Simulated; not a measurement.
# Tb3InOs: from a guess to a relaxed structure, part 3 of 4

Where does this trial cell of Tb3InOs go when cell and atoms are let free?

DFT PBE, scalar-relativistic, plane waves, PAW; 4f electrons in the core of a trivalent norm-conserving potential.

**5. Relaxation on the finer mesh**

The end of the coarse run is made exact in the group found at a tolerance of 0.06 Å and reduced to its primitive cell.

Contents of input.yaml:

```yaml
crystal:
  lattice:
    - [5.4992019154, 0.0, 0.0]
    - [0.0, 5.4992019154, 0.0]
    - [0.0, 0.0, 5.4992019154]
  atoms:
    - { symbol: Tb, position: [0.5, 0.0, 0.0] }
    - { symbol: Tb, position: [0.0, 0.5, 0.0] }
    - { symbol: Tb, position: [0.0, 0.0, 0.5] }
    - { symbol: In, position: [0.0, 0.0, 0.0] }
    - { symbol: Os, position: [0.5, 0.5, 0.5], spin: 1.51 }
basis:
  ecutwfc: 690
kpoints:
  mp_grid: { grid: [8, 8, 8] }
hamiltonian:
  xc: pbe
  pseudopotentials:
    kind: paw
    paw: { Tb: "pseudopotentials/pbe/nc/lanthanide_3plus/Tb.nc.paw" }
scf:
  occupations: { method: gaussian, width: 0.1 }
output:
  forces: true
  stress: true
  eigenvalues: true
  populations: true
  write_density: true
  write_potential: true
  elf: true
  volumetric_format: npy
magnetization:
  spin_polarized: true
relax:
  adjacent_minimum: "off"
  f_tol: 0.01
  max_steps: 80
  cell: { stress_tol: 0.05 }
```

The run is started by

```console
> dft run input.yaml --threads 1 --pin off --max-ram 2560MiB --backend cpu --events-out ev --progress --plain --runs-dir out
```

The log of the run:

```text
Warning: RAYON_NUM_THREADS=1 ignored (pool sized by the plan → 1); use --threads N
Tb: read from a norm-conserving record beside PAW files; such a site has no one-centre terms, and under a hybrid no exact exchange with its core (scaled_semilocal), whatever hamiltonian.pseudopotentials.frozen_core_exchange says
Engine: dft, x86_64-unknown-linux-gnu
Pseudopotentials: kind: paw
Pseudopotential: Tb, nc, valence charge 11, recommended cutoff 680.284656 eV (normal), <dir>
Pseudopotential: In, paw, valence charge 13, recommended cutoff 420 eV (normal), In.paw
Pseudopotential: Os, paw, valence charge 16, recommended cutoff 420 eV (normal), Os.paw
Functional definition: PBE
  parameter kappa = 0.804
  parameter beta = 0.06672455060314922
  exchange = pbe_x(kappa = kappa, mu = beta*pi^2/3)
  correlation = pbe_c(beta = beta)
Crystal: 5 atoms, lattice volume = 166.303 Å³
Basis set: ecut = 690 eV, 6859 PW (Γ), exchange–correlation on 96×96×96 points (8 copies of the dense FFT grid, shifted against one another)
Bands: 39, of which v1, the nominal top of the filled ones, is band 31 counted from 1 (30 counted from 0)
Symmetry: 48 space group operations
Space group: Pm-3m (ITA 221), of the structure as read, at distance tolerance 5.5e-5 Å
Magnetic group: BNS 221.92 (UNI 1594), of the structure as read, at distance tolerance 5.5e-5 Å
k-points: 35 of 512
Non-local potential: Tb, projectors of the file, l = 0: 2, l = 1: 2, l = 2: 2, l = 3: 1
Non-local potential: In, projectors of the file, l = 0: 2, l = 1: 2, l = 2: 2, l = 3: 2
Non-local potential: Os, projectors of the file, l = 0: 3, l = 1: 2, l = 2: 2, l = 3: 1
PAW form: soft (Blöchl's): semilocal exchange-correlation on the pseudo side does not see the compensation charge
PAW one-centre angular grid: In, 590 points (default); XC on 64 Gauss nodes
PAW one-centre angular grid: Os, 590 points (default); XC on 64 Gauss nodes
Initial density: superposition of atomic densities (chi_scale 0.1, normalization cell)
Starting moments: Σ|m| = 1.51 μB on 1 of 5 sites
Initial wavefunctions: pseudopotential atomic-orbital guess
Functional: x = pbe(κ = 0.804, μ = 0.2195149727645171), c = pbe(β = 0.06672455060314922)
SCF iter   1: F=—  HF=-20457.611350 eV  |F-HF|=—  |Δ(HF+E_count)|=         —  Δρ=1.47e-2 (↑1.47e-2 ↓1.35e-2)  dr2=2.91e0  dr2_m=2.95e-3  M=1.383 μB ∫|m|=1.781 μB  β_m=0.30  ethr=3.10e-3  ⟨swp⟩=7.0  Hψ=10883  notcnv=0
Mixer restart at iter 1: flushing history
preconditioner: auto → Kerker (q_TF=auto, 2.315 Å⁻¹)  [metal: Δε(μ)=0.001 eV  Ē_g=7.627 eV  σ=0.100 eV  W_gap=0.01  n_scr=32 (ndim 8)  ℏωp=15.8 eV  f_vac=0.000  D(μ)=9.42/eV (n_scr^D=80)]
spin=Collinear: Kerker preconditioning applied to the charge; magnetization (m = ρ↑ − ρ↓) channel mixes plain (no charge-response kernel on spin).
SCF iter   2: F=—  HF=-20457.445836 eV  |F-HF|=—  |Δ(HF+E_count)|=   1.66e-1  Δρ=1.16e-2 (↑1.16e-2 ↓1.04e-2)  dr2=1.86e0  dr2_m=1.67e-3  M=1.338 μB ∫|m|=1.802 μB  β_m=0.62  ethr=3.10e-3  ⟨swp⟩=1.1  Hψ=3311  notcnv=0  defer=2
SCF iter   3: F=—  HF=-20457.222684 eV  |F-HF|=—  |Δ(HF+E_count)|=   2.23e-1  Δρ=2.99e-3 (↑2.99e-3 ↓2.31e-3)  dr2=5.06e-2  dr2_m=2.56e-3  M=0.985 μB ∫|m|=1.920 μB  β_m=0.67  ethr=3.00e-3  ⟨swp⟩=3.1  Hψ=4959  notcnv=0  defer=106
SCF iter   4: F=—  HF=-20457.239759 eV  |F-HF|=—  |Δ(HF+E_count)|=         —  Δρ=2.40e-3 (↑2.40e-3 ↓1.99e-3)  dr2=1.05e-2  dr2_m=5.64e-3  M=0.781 μB ∫|m|=1.834 μB  β_m=0.67  ethr=8.16e-5  ⟨swp⟩=3.0  Hψ=5529  notcnv=0  defer=103
Mixer restart at iter 4: flushing history
SCF iter   5: F=—  HF=-20457.245817 eV  |F-HF|=—  |Δ(HF+E_count)|=   6.06e-3  Δρ=1.23e-3 (↑1.23e-3 ↓7.37e-4)  dr2=4.12e-3  dr2_m=7.68e-4  M=0.723 μB ∫|m|=1.864 μB  β_m=0.84  ethr=1.70e-5  ⟨swp⟩=1.9  Hψ=3416  notcnv=0  defer=104
SCF iter   6: F=—  HF=-20457.252147 eV  |F-HF|=—  |Δ(HF+E_count)|=   6.33e-3  Δρ=4.52e-4 (↑3.75e-4 ↓4.52e-4)  dr2=5.34e-4  dr2_m=1.59e-4  M=0.661 μB ∫|m|=1.919 μB  β_m=0.92  ethr=6.65e-6  ⟨swp⟩=2.0  Hψ=4683  notcnv=0  defer=105
SCF iter   7: F=—  HF=-20457.252640 eV  |F-HF|=—  |Δ(HF+E_count)|=   4.94e-4  Δρ=3.24e-4 (↑2.34e-4 ↓3.24e-4)  dr2=1.44e-4  dr2_m=9.92e-5  M=0.625 μB ∫|m|=1.964 μB  β_m=0.96  ethr=8.62e-7  ⟨swp⟩=2.2  Hψ=4357  notcnv=0  defer=106
SCF iter   8: F=—  HF=-20457.253115 eV  |F-HF|=—  |Δ(HF+E_count)|=   4.74e-4  Δρ=1.90e-4 (↑1.90e-4 ↓1.71e-4)  dr2=3.42e-5  dr2_m=4.49e-5  M=0.584 μB ∫|m|=2.020 μB  β_m=0.98  ethr=2.32e-7  ⟨swp⟩=3.1  Hψ=5168  notcnv=0  defer=108
SCF iter   9: F=—  HF=-20457.253366 eV  |F-HF|=—  |Δ(HF+E_count)|=   2.51e-4  Δρ=2.33e-4 (↑1.21e-4 ↓2.33e-4)  dr2=7.54e-5  dr2_m=4.63e-5  M=0.555 μB ∫|m|=2.077 μB  β_m=0.98  ethr=5.51e-8  ⟨swp⟩=3.0  Hψ=5784  notcnv=0  defer=108
SCF iter  10: F=—  HF=-20457.253489 eV  |F-HF|=—  |Δ(HF+E_count)|=   1.23e-4  Δρ=1.50e-4 (↑3.01e-5 ↓1.50e-4)  dr2=8.04e-5  dr2_m=1.19e-5  M=0.534 μB ∫|m|=2.136 μB  β_m=0.99  ethr=5.51e-8  ⟨swp⟩=3.0  Hψ=5483  notcnv=0  defer=110
SCF iter  11: F=—  HF=-20457.253501 eV  |F-HF|=—  |Δ(HF+E_count)|=   1.26e-5  Δρ=2.00e-5 (↑2.00e-5 ↓1.99e-5)  dr2=5.33e-6  dr2_m=6.02e-8  M=0.529 μB ∫|m|=2.157 μB  β_m=0.93  ethr=5.51e-8  ⟨swp⟩=2.5  Hψ=4367  notcnv=0  defer=110
SCF iter  12: F=—  HF=-20457.253503 eV  |F-HF|=—  |Δ(HF+E_count)|=   1.35e-6  Δρ=1.37e-5 (↑4.61e-6 ↓1.37e-5)  dr2=1.30e-6  dr2_m=6.20e-8  M=0.526 μB ∫|m|=2.162 μB  β_m=0.96  ethr=8.60e-9  ⟨swp⟩=2.0  Hψ=3741  notcnv=0  defer=110
SCF iter  13: F=—  HF=-20457.253503 eV  |F-HF|=—  |Δ(HF+E_count)|=   1.50e-7  Δρ=1.70e-6 (↑1.70e-6 ↓9.79e-7)  dr2=1.95e-8  dr2_m=1.09e-9  M=0.526 μB ∫|m|=2.162 μB  β_m=0.98  ethr=2.09e-9  ⟨swp⟩=2.0  Hψ=3397  notcnv=0  defer=110
SCF iter  14: F=-20457.253503 eV  HF=-20457.253503 eV  |F-HF|=1.40e-8  |Δ(HF+E_count)|=   1.05e-8  Δρ=1.34e-6 (↑3.65e-7 ↓1.34e-6)  dr2=1.53e-8  dr2_m=4.30e-10  M=0.526 μB ∫|m|=2.163 μB  ethr=3.14e-11  ⟨swp⟩=16.3  Hψ=20649  notcnv=0
SCF 1 converged in 14 iterations: F = -20457.253503 eV  dr2 = 1.53e-8
relax step   1: F+E_penalty+E_count = -20457.25350292 eV  Δ(F+E_penalty+E_count) = +0.000e0 eV  max|allowed force component| = 7.184e-29 eV/Å  Δτ_max = 0.0000 Å  P = +0.402 GPa  Ω = 166.303 Å³  (14 SCF iters, dr2 threshold 1.00e-7 eV, accepted)
[... 20 lines left out ...]
relax step   2: F+E_penalty+E_count = -20457.25551089 eV  Δ(F+E_penalty+E_count) = -2.008e-3 eV  max|allowed force component| = 4.533e-29 eV/Å  Δτ_max = 0.0000 Å  P = -0.005 GPa  Ω = 167.980 Å³  energy of the carried Pulay correction = -5.358e-5 eV  (11 SCF iters, dr2 threshold 4.04e-7 eV, accepted)
[... 13 lines left out ...]
relax step   3: F+E_penalty+E_count = -20457.25557197 eV  Δ(F+E_penalty+E_count) = -6.108e-5 eV  max|allowed force component| = 5.464e-29 eV/Å  Δτ_max = 0.0000 Å  P = -0.003 GPa  Ω = 167.980 Å³  stress off target by 3.39e-3 GPa  SCF on the basis re-selected at this cell (its energy is not comparable with the rows above)  (7 SCF iters)
basis re-selected at this cell: Δ(F+E_penalty+E_count) = -6.108e-5 eV, ΔP = +0.001 GPa vs the last step (what re-selecting the basis moved, of the pressure what is left beyond the Pulay correction that the steps carried, after the strain that the cell walked since its last selection, with what the two solves' SCF thresholds leave and, on support functions, any second-order correction that the steps lacked; it is no measure of the basis error at this ecutwfc). This SCF's stress stands 3.39e-3 GPa from its target on what of the cell is left free (relax.cell.stress_tol is 5.00e-2 GPa) and its largest allowed force component is 5.46e-29 eV/Å (relax.f_tol is 1.00e-2 eV/Å): within both
SCF converged after 7 iterations
Magnetization: 0.5567 μB (31.2783 up, 30.7217 down)
Absolute magnetization: 2.2789 μB (∫|ρ↑−ρ↓|, with the PAW one-centre terms)
Spin contamination: 0.5366 ħ² per cell (⟨S²⟩ above its minimum at these occupations)
Per-site moments (μB) at R_I (Å): [(-0.0741837805794067, 1.1380118980373848), (-0.07418378057940615, 1.1380118980373848), (-0.07418378057940661, 1.1380118980373848), (0.004588592350857774, 1.1380118980373848), (1.4005475789736204, 1.6093918603464172)]
Free energy (F): -20457.255572 eV
Harris-Foulkes:  -20457.255572 eV  (|F-HF|=2.91e-11)
Internal energy: -20457.209009 eV  (E = F + TS)
E sigma→0 (E₀):  -20457.232291 eV
Entropy (-TS):   -0.046563 eV (-9.313 meV/atom)
Fermi energy:    8.849337 eV
--- Per-component energies (eV) ---
  E_band       = -761.003268
  E_kinetic    = 1643.796029
  E_local      = -5059.906461  (includes V_loc(G=0)·N_el)
  E_nonlocal   = 456.598072
  E_hartree    = 1837.009706
  E_xc         = -1357.749915
  E_vxc        = -969.011062  (∫ρ·V_xc dr)
  E_paw        = -13162.281490  (= ΣΔE_a)
  E_vpaw       = -506.499346  (= ΣTr[D̂ρ^β])
  E_aug_tail   = -0.000059  (compensation charges beyond the density's cutoff)
  E_ewald      = -4814.674892
  E_smearing   = -0.046563  (= −TS)
  E_closure    = -0.000000  (closes the sum)
  Σ components = -20457.255572   (vs F -20457.255572, Δ=0.00e0)
--- Forces (eV/Å), atoms counted from 1 ---
  atom   1  Tb     0.00000000    -0.00000000    -0.00000000
  atom   2  Tb     0.00000000     0.00000000     0.00000000
  atom   3  Tb    -0.00000000    -0.00000000    -0.00000000
  atom   4  In     0.00000000     0.00000000     0.00000000
  atom   5  Os     0.00000000    -0.00000000    -0.00000000
  max |Σ_I F_I| component: 7.18e-29 eV/Å
--- Stress (GPa, compression-positive) ---
       -0.003394      -0.000000      -0.000000
       -0.000000      -0.003394       0.000000
       -0.000000       0.000000      -0.003394
  P = ⅓ Tr σ = -0.0034 GPa (-0.034 kbar)
--- Band table (eV; the first three rows and the last of 70) ---
  k-point 0 ↑: bands = ["-76.3325", "-37.5414", "-37.5228", "-37.5228", "-35.8266", "-35.8266", "-35.8266", "-14.3621", "-14.3621", "-14.3621", "-14.1837", "-14.1837", "-14.1837", "-14.1397", "-14.1397", "-14.1397", "-5.8652", "-5.8652", "-5.6747", "-5.6747", "-5.6747", "1.6156", "5.4129", "7.2906", "7.2906", "7.6403", "7.6403", "7.6403", "9.2716", "9.2716", "9.2716", "9.3550", "9.3550", "9.3550", "10.0396", "10.0396", "12.1148", "12.1148", "12.1148"]
[... 3 lines left out ...]
--- Relaxed structure (2 steps of the walk, 2 accepted, 1 SCFs on fresh bases) ---
  F+E_penalty+E_count = -20457.25557197 eV   max|allowed force component| = 5.464e-29 eV/Å   (the final SCF, on the basis selected at the relaxed cell)
  cell:  # Å, volume = 167.9804 Å³
    - [5.517633445029745, -1.6049416203226962e-34, 6.419766481290786e-35]
    - [-1.6049416203226962e-34, 5.517633445029745, -6.419766481290786e-35]
    - [1.925929944387236e-34, -6.419766481290786e-35, 5.517633445029745]
  atoms:
    - { symbol: Tb, position: [0.49999999999999994, 1.7784604292221593e-37, 2.736092968034046e-37] }
    - { symbol: Tb, position: [-2.1888743744272155e-37, 0.49999999999999994, 2.736092968034046e-37] }
    - { symbol: Tb, position: [-2.188874374427242e-37, 4.104139452051029e-38, 0.49999999999999994] }
    - { symbol: In, position: [1.969986936984511e-36, 4.1041394520510645e-38, -2.736092968034043e-37] }
    - { symbol: Os, position: [0.49999999999999994, 0.49999999999999994, 0.49999999999999994] }
--- Löwdin populations: 5 sites ---
  site symbol       q [e]    m [muB]
     0     Tb     10.6221    -0.2920
     1     Tb     10.6221    -0.2920
     2     Tb     10.6221    -0.2920
     3     In     13.6810     0.0365
     4     Os     16.1581     1.4935
  spilling = 0.004751 (of n_electrons = 62.000000)
```

Run time: 4.5 min. Hardware: 1 thread of Intel Xeon at 2.70GHz, shared host; peak memory 1 GiB.

Relaxation path:

| step | energy from step 1 (eV/cell) | largest force component (eV/Å) | pressure (GPa) | volume (Å³) |
| --- | --- | --- | --- | --- |
| 1 | 0.0000 | 0.0000 | 0.40 | 166.30 |
| 2 | -0.0020 | 0.0000 | 0.00 | 167.98 |
| 3 | -0.0021 | 0.0000 | 0.00 | 167.98 |

Step 1 is the start. Step 3 repeats the geometry before it on a plane-wave basis chosen anew for that cell, so its energy need not be comparable with the rows above.

|  | before | after | change |
| --- | --- | --- | --- |
| a (Å) | 5.499 | 5.518 | +0.3 % |
| b (Å) | 5.499 | 5.518 | +0.3 % |
| c (Å) | 5.499 | 5.518 | +0.3 % |
| volume (Å³/atom) | 33.26 | 33.60 | +1.0 % |
| shortest distance (Å) | 2.750 | 2.759 | +0.3 % |
| space group (0.01 Å) | Pm-3m | Pm-3m | same |

The run keeps the 48 symmetry operations of the start, so it could not have lowered the symmetry.

Per atom:

```csv
atom,moment in the atom's sphere (μB),Löwdin electrons
Tb1,-0.07,10.62
Tb2,-0.07,10.62
Tb3,-0.07,10.62
In4,0.00,13.68
Os5,1.40,16.16
```

The Löwdin counts miss 0.29 of the 62 electrons, which the atomic orbitals do not span, so they are no charges.

Density in a lattice plane of the grid's cell (edges 5.52 and 5.52 Å, at 0.000 of the third edge), which holds Tb and In.

Values in e/Å³, 12 rows by 12 columns:
```
 5.78  2.75  0.56  0.25  0.63  2.35  2.50  2.35  0.63  0.25  0.56  2.75
 0.87  0.56  0.27  0.16  0.19  0.56  0.95  0.56  0.19  0.16  0.27  0.56
 0.31  0.25  0.16  0.10  0.08  0.08  0.10  0.08  0.08  0.10  0.16  0.25
 1.05  0.63  0.19  0.08  0.05  0.05  0.05  0.05  0.05  0.08  0.19  0.63
 2.51  2.35  0.56  0.08  0.05  0.04  0.04  0.04  0.05  0.08  0.56  2.35
 0.43  2.50  0.95  0.10  0.05  0.04  0.04  0.04  0.05  0.10  0.95  2.50
 2.51  2.35  0.56  0.08  0.05  0.04  0.04  0.04  0.05  0.08  0.56  2.35
 1.05  0.63  0.19  0.08  0.05  0.05  0.05  0.05  0.05  0.08  0.19  0.63
 0.31  0.25  0.16  0.10  0.08  0.08  0.10  0.08  0.08  0.10  0.16  0.25
 0.87  0.56  0.27  0.16  0.19  0.56  0.95  0.56  0.19  0.16  0.27  0.56
 5.78  2.75  0.56  0.25  0.63  2.35  2.50  2.35  0.63  0.25  0.56  2.75
12.88  5.78  0.87  0.31  1.05  2.51  0.43  2.51  1.05  0.31  0.87  5.78
```
Columns run along the first of these edges and rows up along the second, over one cell in 12 and 12 even steps from the bottom left corner. Atoms in the plane (fractional): Tb at (0.50, 0.00), Tb at (1.00, 0.50), In at (0.00, 1.00).

ELF in the same plane.

Ten even steps from ' ' (0.00) to '@' (0.86):
```
    ..::------::**@@@@++--++@@@@**::------::..  
....::----==--::==%%@@@@@@@@@@%%==::--==----::..
--------==++==::::==##@@@@@@##==::::==++==------
------==++++==::....::======::....::==++++==----
::------======::..              ..::======------
----::::..::::::::..............::::::::..::::--
%%%%**==::......::::::::::::::::::......::==**%%
@@@@@@%%==..  ..::::----------::::..  ..==%%@@@@
--++@@@@##::    ..::----==----::..    ::##@@@@++
  ..##@@%%--    ..::--======--::..    --%%@@##..
--++@@@@##::    ..::----==----::..    ::##@@@@++
@@@@@@%%==..  ..::::----------::::..  ..==%%@@@@
%%%%**==::......::::::::::::::::::......::==**%%
----::::..::::::::..............::::::::..::::--
::------======::..              ..::======------
------==++++==::....::======::....::==++++==----
--------==++==::::==##@@@@@@##==::::==++==------
....::----==--::==%%@@@@@@@@@@%%==::--==----::..
    ..::------::**@@@@++--++@@@@**::------::..  
      ::----::--##@@##..  ..##@@##--::----::    
```
Columns run along the first of these edges and rows up along the second, over one cell in 24 and 20 even steps from the bottom left corner. Atoms in the plane (fractional): Tb at (0.50, 0.00), Tb at (1.00, 0.50), In at (0.00, 1.00).

Both are smooth fields of the valence electrons: close to the nuclei they are not physical.

Spin density (up less down) in a lattice plane of the grid's cell (edges 5.52 and 5.52 Å, at 0.000 of the third edge), which holds Tb and In.

Ten even steps from '0' (-0.02 e/Å³) to '9' (0.00 e/Å³):
```
678998764247874246789987
889999876554445567899998
999999887653235678899999
889998877643234677889998
778888776544444567788887
456777665544444556677765
025676655444444455667652
024555554444444445555542
665434444444444444443456
985223444444444444432258
665434444444444444443456
024555554444444445555542
025676655444444455667652
456777665544444556677765
778888776544444567788887
889998877643234677889998
999999887653235678899999
889999876554445567899998
678998764247874246789987
567898752027972025789876
```
Columns run along the first of these edges and rows up along the second, over one cell in 24 and 20 even steps from the bottom left corner. Atoms in the plane (fractional): Tb at (0.50, 0.00), Tb at (1.00, 0.50), In at (0.00, 1.00).

Maxima of ELF outside the ion cores: 0.60 between the atoms, 1.7 Å from In.

[end of part 3 of 4]
